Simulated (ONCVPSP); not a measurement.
# Potentials for In that differ in a few settings, part 2 of 3

Aim: generate and test one potential in full, then change a few of its settings and see what happens to hardness, ghosts and transferability.

ONCVPSP 4.0.1; first potential PBE, fully relativistic. Earlier steps stand in the parts before.

### 6 Now with s: rc 1.9 → 2.74 bohr; d: nproj 1 → 2

In.dat reads:

```
# ATOM AND REFERENCE CONFIGURATION
# atsym  z   nc   nv     iexc    psfile
  In 49.00    8    2        4      upf
#
#   n    l    f
    1    0    2.00
    2    0    2.00
    2    1    6.00
    3    0    2.00
    3    1    6.00
    3    2   10.00
    4    0    2.00
    4    1    6.00
    4    2   10.00
    5    0    2.00
#
# PSEUDOPOTENTIAL AND OPTIMIZATION
# lmax
    2
#
#   l,   rc,      ep,       ncon, nbas, qcut
    0    2.74    0.00    4    7    3.30
    1    2.00    0.23    5    9    4.10
    2    1.15    0.00    3    7    7.10
#
# LOCAL POTENTIAL
# lloc, lpopt,  rc(5),   dvloc0
    4    5    0.90    0.00
#
# VANDERBILT-KLEINMAN-BYLANDER PROJECTORs
# l, nproj, debl
    0    1    3.10
    1    2    3.70
    2    2    2.20
#
# MODEL CORE CHARGE
# icmod, fcfact, rcfact
    0    0.00    0.00
#
# LOG DERIVATIVE ANALYSIS
# epsh1, epsh2, depsh
   -2.00    5.00    0.02
#
# OUTPUT GRID
# rlmax, drl
    6.00    0.01
#
# TEST CONFIGURATIONS
# ncnf
    4
# nvcnf
#   n    l    f
    3
    4    2   10.00
    5    0    2.00
    5    1    1.00
#
    2
    4    2   10.00
    5    0    1.00
#
    2
    4    2   10.00
    5    0    0.00
#
    3
    4    2   10.00
    5    0    0.00
    5    1    3.00
#
```

Command:

```sh
oncvpspr.x < In.dat > In.out
```

Output in In.out (without the consistency checks and plot data):

```text
ONCVPSP  (Optimized Norm-Conservinng Vanderbilt PSeudopotential)
relativistic version 4.0.1

[... all-electron levels as in step 2 ...]

Begin loop to  construct optimized pseudo wave functions
and semi-local pseudopoentials for all angular momenta

Calculating optimized projector #   1

 for l=   0

    Fraction of norm inside rc  0.664779
    Optimizing pswf for qcut=   3.30 a_B^-1,  ecut=   5.43 Ha
    Residual kinetic energy error=  1.72D-04 Ha

    Energy error per electron        Cutoff
         Ha          eV             Ha
         0.01000     0.27211        3.09
         0.00100     0.02721        4.47
         0.00010     0.00272        6.70
         0.00001     0.00027       15.67

WARNING wellstate: moderately localized bound state found for n= 5 l=  1
WARNING scattering state with energy  0.05000000
WARNING will be used for the first projector

   Wellstate for l =  1  n =  6 kap= -2
     eigenvalue =   0.0500
     asymptotic potential =   0.5500
     half-point radius =  8.8049

   Wellstate for l =  1  n =  7 kap= -2
     eigenvalue =   3.7500
     asymptotic potential =   4.2500
     half-point radius =  3.1814

Calculating optimized projector #   1

 for l=   1

    Fraction of norm inside rc  0.074014
    Optimizing pswf for qcut=   4.10 a_B^-1,  ecut=   8.42 Ha
    Residual kinetic energy error=  1.16D-03 Ha

    Energy error per electron        Cutoff
         Ha          eV             Ha
         0.01000     0.27211        1.45
         0.00100     0.02721        9.78
         0.00010     0.00272       57.84
         0.00001     0.00027       67.10

Calculating optimized projector #   2

 for l=   1

    Fraction of norm inside rc  0.113181
    Optimizing pswf for qcut=   4.10 a_B^-1,  ecut=   8.42 Ha
    Residual kinetic energy error=  1.19D-01 Ha

    Energy error per electron        Cutoff
         Ha          eV             Ha
         0.01000     0.27211       68.62
         0.00100     0.02721       82.74
         0.00010     0.00272       90.41
         0.00001     0.00027      109.37

   Wellstate for l =  1  n =  5 kap=  1
     eigenvalue =   0.2300

   Wellstate for l =  1  n =  7 kap=  1
     eigenvalue =   3.3881

Calculating optimized projector #   1

 for l=   1

    Fraction of norm inside rc  0.164400
    Optimizing pswf for qcut=   4.10 a_B^-1,  ecut=   8.42 Ha
    Residual kinetic energy error=  2.00D-03 Ha

    Energy error per electron        Cutoff
         Ha          eV             Ha
         0.01000     0.27211        1.55
         0.00100     0.02721       23.10
         0.00010     0.00272       60.76
         0.00001     0.00027       68.52

Calculating optimized projector #   2

 for l=   1

    Fraction of norm inside rc  0.117411
    Optimizing pswf for qcut=   4.10 a_B^-1,  ecut=   8.42 Ha
    Residual kinetic energy error=  1.14D-01 Ha

    Energy error per electron        Cutoff
         Ha          eV             Ha
         0.01000     0.27211       69.00
         0.00100     0.02721       82.85
         0.00010     0.00272       90.48
         0.00001     0.00027      109.73

   Wellstate for l =  2  n =  6 kap= -3
     eigenvalue =   1.2547
     asymptotic potential =   1.7547
     half-point radius =  4.0389

Calculating optimized projector #   1

 for l=   2

    Fraction of norm inside rc  0.544631
    Optimizing pswf for qcut=   7.08 a_B^-1,  ecut=  25.09 Ha
    Residual kinetic energy error=  2.05D-02 Ha

    Energy error per electron        Cutoff
         Ha          eV             Ha
         0.01000     0.27211       28.53
         0.00100     0.02721      128.99
         0.00010     0.00272      198.94

Calculating optimized projector #   2

 for l=   2

    Fraction of norm inside rc  0.048526
    Optimizing pswf for qcut=   7.08 a_B^-1,  ecut=  25.09 Ha
    Residual kinetic energy error=  5.68D-03 Ha

    Energy error per electron        Cutoff
         Ha          eV             Ha
         0.01000     0.27211       23.11
         0.00100     0.02721       31.33
         0.00010     0.00272       91.31
         0.00001     0.00027      234.37

   Wellstate for l =  2  n =  6 kap=  2
     eigenvalue =   1.2230

Calculating optimized projector #   1

 for l=   2

    Fraction of norm inside rc  0.557381
    Optimizing pswf for qcut=   7.08 a_B^-1,  ecut=  25.09 Ha
    Residual kinetic energy error=  2.28D-02 Ha

    Energy error per electron        Cutoff
         Ha          eV             Ha
         0.01000     0.27211       29.70
         0.00100     0.02721      131.02
         0.00010     0.00272      203.08

Calculating optimized projector #   2

 for l=   2

    Fraction of norm inside rc  0.047954
    Optimizing pswf for qcut=   7.08 a_B^-1,  ecut=  25.09 Ha
    Residual kinetic energy error=  6.18D-03 Ha

    Energy error per electron        Cutoff
         Ha          eV             Ha
         0.01000     0.27211       23.39
         0.00100     0.02721       31.70
         0.00010     0.00272       95.69
         0.00001     0.00027      239.95

Construct Vanderbilt / Kleinmman-Bylander projectors

B matrix Hermiticity error, ll=  1  kap= -2
   1   2    1.3738D-04

  Orthonormal projector coefficients  1.8035E+01  3.1305E+00

B matrix Hermiticity error, ll=  1  kap=  1
   1   2   -2.1188D-04

  Orthonormal projector coefficients  1.6643E+01  2.8141E+00

B matrix Hermiticity error, ll=  2  kap= -3
   1   2   -2.4940D-04

  Orthonormal projector coefficients -4.5076E+01  7.5532E+00

B matrix Hermiticity error, ll=  2  kap=  2
   1   2   -2.5564D-04

  Orthonormal projector coefficients -3.2354E+01  7.8053E+00

 Orthonormal scalar projector coefficients, l =  1
  1.7564E+01  3.0288E+00  2.6225E-03  2.9164E-04

 Orthonormal spin-orbit projector coefficients, l =  1
  1.1357E+00  1.4518E-01 -1.3490E-01 -7.3176E-03

 Orthonormal scalar projector coefficients, l =  2
 -3.9978E+01  7.6453E+00 -2.4502E-03  1.5239E-03

 Orthonormal spin-orbit projector coefficients, l =  2
 -5.1471E+00 -1.1843E-01  6.2530E-02  1.3306E-02

Pseudoatom total energy  -56.221227

Diagnostic tests using Vanderbilt-Kleinman-Bylander pseudopotentials
  relativistic with J = L +/- 1/2 projectors

   l  kap   rcore       rmatch      e in        delta e    norm test   slope test

   0  -1   2.7450713   2.8284176  -0.5484166  -0.0000008   0.9999990   1.0000037

   1  -2   2.0112156   2.0722805   0.0500000   0.0000064   1.0002165   1.0002165
   1   1   2.0112156   2.0722805  -0.3118913   0.0000057   1.0002556   1.0002556
   1  -2   2.0112156   2.0722805   3.7500000   0.0000228   1.0003063   1.0003063
   1   1   2.0112156   2.0722805   3.7218196   0.0000313   1.0002967   1.0002967

   2  -3   1.1530454   1.1880544  -0.9453159  -0.0004035   1.0000894   0.9995611
   2   2   1.1530454   1.1880544  -0.9769940  -0.0003012   1.0001173   0.9995519
   2  -3   1.1530454   1.1880544   1.2546841  -0.0005506   1.0004698   1.0004698
   2   2   1.1530454   1.1880544   1.2503184  -0.0003761   1.0003967   1.0003967

Diagnostic tests using Vanderbilt-Kleinman-Bylander pseudopotentials
  relativistic with scalar and spin-orbit non-local projectors

   l  kap   rcore       rmatch      e in        delta e    norm test   slope test

   0  -1   2.7450713   2.8284176  -0.5484166  -0.0000008   0.9999990   1.0000037

   1  -2   2.0112156   2.0722805   0.0500000  -0.0003319   1.0001591   1.0001591
   1   1   2.0112156   2.0722805  -0.3118913  -0.0003097   1.0001626   1.0001626
   1  -2   2.0112156   2.0722805   3.7500000  -0.0000718   1.0002367   1.0002367
   1   1   2.0112156   2.0722805   3.7218196  -0.0000472   1.0002336   1.0002336

   2  -3   1.1530454   1.1880544  -0.9453159   0.0004008   1.0001956   1.0009704
   2   2   1.1530454   1.1880544  -0.9769940   0.0005138   1.0002167   1.0008751
   2  -3   1.1530454   1.1880544   1.2546841   0.0002307   1.0006648   1.0006648
   2   2   1.1530454   1.1880544   1.2503184   0.0003629   1.0005971   1.0005971

Ghost test for J = L + 1/2

 Testing for bound ghosts
   n   l    E NL Schr. Eq   E Basis Diag.   E Cutoff

       0                      -13.679708     16.76  WARNING - GHOST(-)
   1   0       -0.548417       -0.548337     16.76

       1                       -0.948184     96.99  WARNING - GHOST(-)
       1                       -0.285474     96.99  WARNING - GHOST(-)

   3   2       -0.945719       -0.938477    193.87

 Testing for highly-localized positive-energy ghosts
       l    <radius>/rc     E Basis Diag.   E Cutoff

       0        0.673421        0.068700     16.76  WARNING - GHOST(+)

       2        0.728402       17.270093    193.87  WARNING - GHOST(+)

Ghost test for J = L - 1/2

 Testing for bound ghosts
   n   l    E NL Schr. Eq   E Basis Diag.   E Cutoff

       0                      -13.679708     16.76  WARNING - GHOST(-)
   1   0       -0.548417       -0.548337     16.76

       1                       -0.944552     96.99  WARNING - GHOST(-)
       1                       -0.304478     96.99  WARNING - GHOST(-)

   3   2       -0.977295       -0.970703    193.87

 Testing for highly-localized positive-energy ghosts
       l    <radius>/rc     E Basis Diag.   E Cutoff

       0        0.673421        0.068700     16.76  WARNING - GHOST(+)

Test configuration 0

   n   l kap    f        eae           eps        diff
   1   0  -1  2.0000-1019.58392729
   2   0  -1  2.0000 -152.85071147
   2   1  -2  4.0000 -134.80609817
   2   1   1  2.0000 -142.55574566
   3   0  -1  2.0000  -29.22855440
   3   1  -2  4.0000  -23.67522972
   3   1   1  2.0000  -25.07503402
   3   2  -3  6.0000  -16.04497119
   3   2   2  4.0000  -16.33174624
   4   0  -1  2.0000   -4.66870232
   4   1  -2  4.0000   -3.06863485
   4   1   1  2.0000   -3.31287908
   4   2  -3  6.0000   -0.94531589   -0.94571938   -4.03E-04
   4   2   2  4.0000   -0.97699404   -0.97729521   -3.01E-04
   5   0  -1  2.0000   -0.54841663   -0.54841748   -8.48E-07

    Total energies and differences
      AE_ref= -5.88301701E+03  AE_tst= -5.88301701E+03  dif=  0.00E+00
      PS_ref= -5.62212270E+01  PS_tst= -5.62212270E+01  dif=  0.00E+00
      PSP excitation error=  0.00E+00

Test configuration 1

psatom_r: WARNING lschvkbb convergence error n,l,kap,iter=   2   1  -2

ea(ii),et,emin,emax -3.050578E-01 -3.355635E-01 -3.355635E-01 -3.355635E-01
run_config_r: WARNING for fully non-local PS atom,
 WARNING no output for configuration 2

Test configuration 2

   n   l kap    f        eae           eps        diff
   1   0  -1  2.0000-1019.97775401
   2   0  -1  2.0000 -153.23951466
   2   1  -2  4.0000 -135.19514113
   2   1   1  2.0000 -142.94492525
   3   0  -1  2.0000  -29.61768225
   3   1  -2  4.0000  -24.06434366
   3   1   1  2.0000  -25.46416598
   3   2  -3  6.0000  -16.43382250
   3   2   2  4.0000  -16.72059481
   4   0  -1  2.0000   -5.05795775
   4   1  -2  4.0000   -3.45782033
   4   1   1  2.0000   -3.70208889
   4   2  -3  6.0000   -1.32932420   -1.32647146    2.85E-03
   4   2   2  4.0000   -1.36140936   -1.35840114    3.01E-03
   5   0  -1  1.0000   -0.86976746   -0.86887825    8.89E-04

    Total energies and differences
      AE_ref= -5.88301701E+03  AE_tst= -5.88231012E+03  dif=  7.07E-01
      PS_ref= -5.62212270E+01  PS_tst= -5.55148287E+01  dif=  7.06E-01
      PSP excitation error=  4.96E-04

Test configuration 3

   n   l kap    f        eae           eps        diff
   1   0  -1  2.0000-1020.41075292
   2   0  -1  2.0000 -153.66577705
   2   1  -2  4.0000 -135.62173113
   2   1   1  2.0000 -143.37170123
   3   0  -1  2.0000  -30.04399425
   3   1  -2  4.0000  -24.49063168
   3   1   1  2.0000  -25.89049731
   3   2  -3  6.0000  -16.85981232
   3   2   2  4.0000  -17.14658732
   4   0  -1  2.0000   -5.48306947
   4   1  -2  4.0000   -3.88230741
   4   1   1  2.0000   -4.12678983
   4   2  -3  6.0000   -1.74638176   -1.74483610    1.55E-03
   4   2   2  4.0000   -1.77898948   -1.77729594    1.69E-03
   5   0  -1  0.0000   -1.21477441   -1.21477441    0.00E+00

    Total energies and differences
      AE_ref= -5.88301701E+03  AE_tst= -5.88126939E+03  dif=  1.75E+00
      PS_ref= -5.62212270E+01  PS_tst= -5.44745026E+01  dif=  1.75E+00
      PSP excitation error=  8.99E-04

Test configuration 4

psatom_r: WARNING lschvkbb convergence error n,l,kap,iter=   2   1  -2

ea(ii),et,emin,emax -8.981313E-01 -9.879444E-01 -9.879444E-01 -9.879444E-01
run_config_r: WARNING for fully non-local PS atom,
 WARNING no output for configuration 5
```

It took 4.8 s on 1 thread, shared host.

The projector energies used in the p channel were 0.050, 3.750 Ha (j = l + 1/2); the program set a typed value aside.

2 tests gave no usable energy difference (4d10 5s2 5p1; 4d10 5s0 5p3).

The tests as a table, with energies relative to 4d10 5s2.

| valence configuration | charge | ΔE all-electron (eV) | error AE − PS (meV) |
| --- | --- | --- | --- |
| 4d10 5s1 | +2 | 19.236 | +13 |
| 4d10 5s0 | +3 | 47.555 | +24 |

Against the first potential, the loose cutoff stays at 131 Ha, the largest error in the tests that it solved is +24 meV (4d10 5s0) and a bound ghost remains (s, p3/2, p1/2).

(Continued in part 3 of 3.)
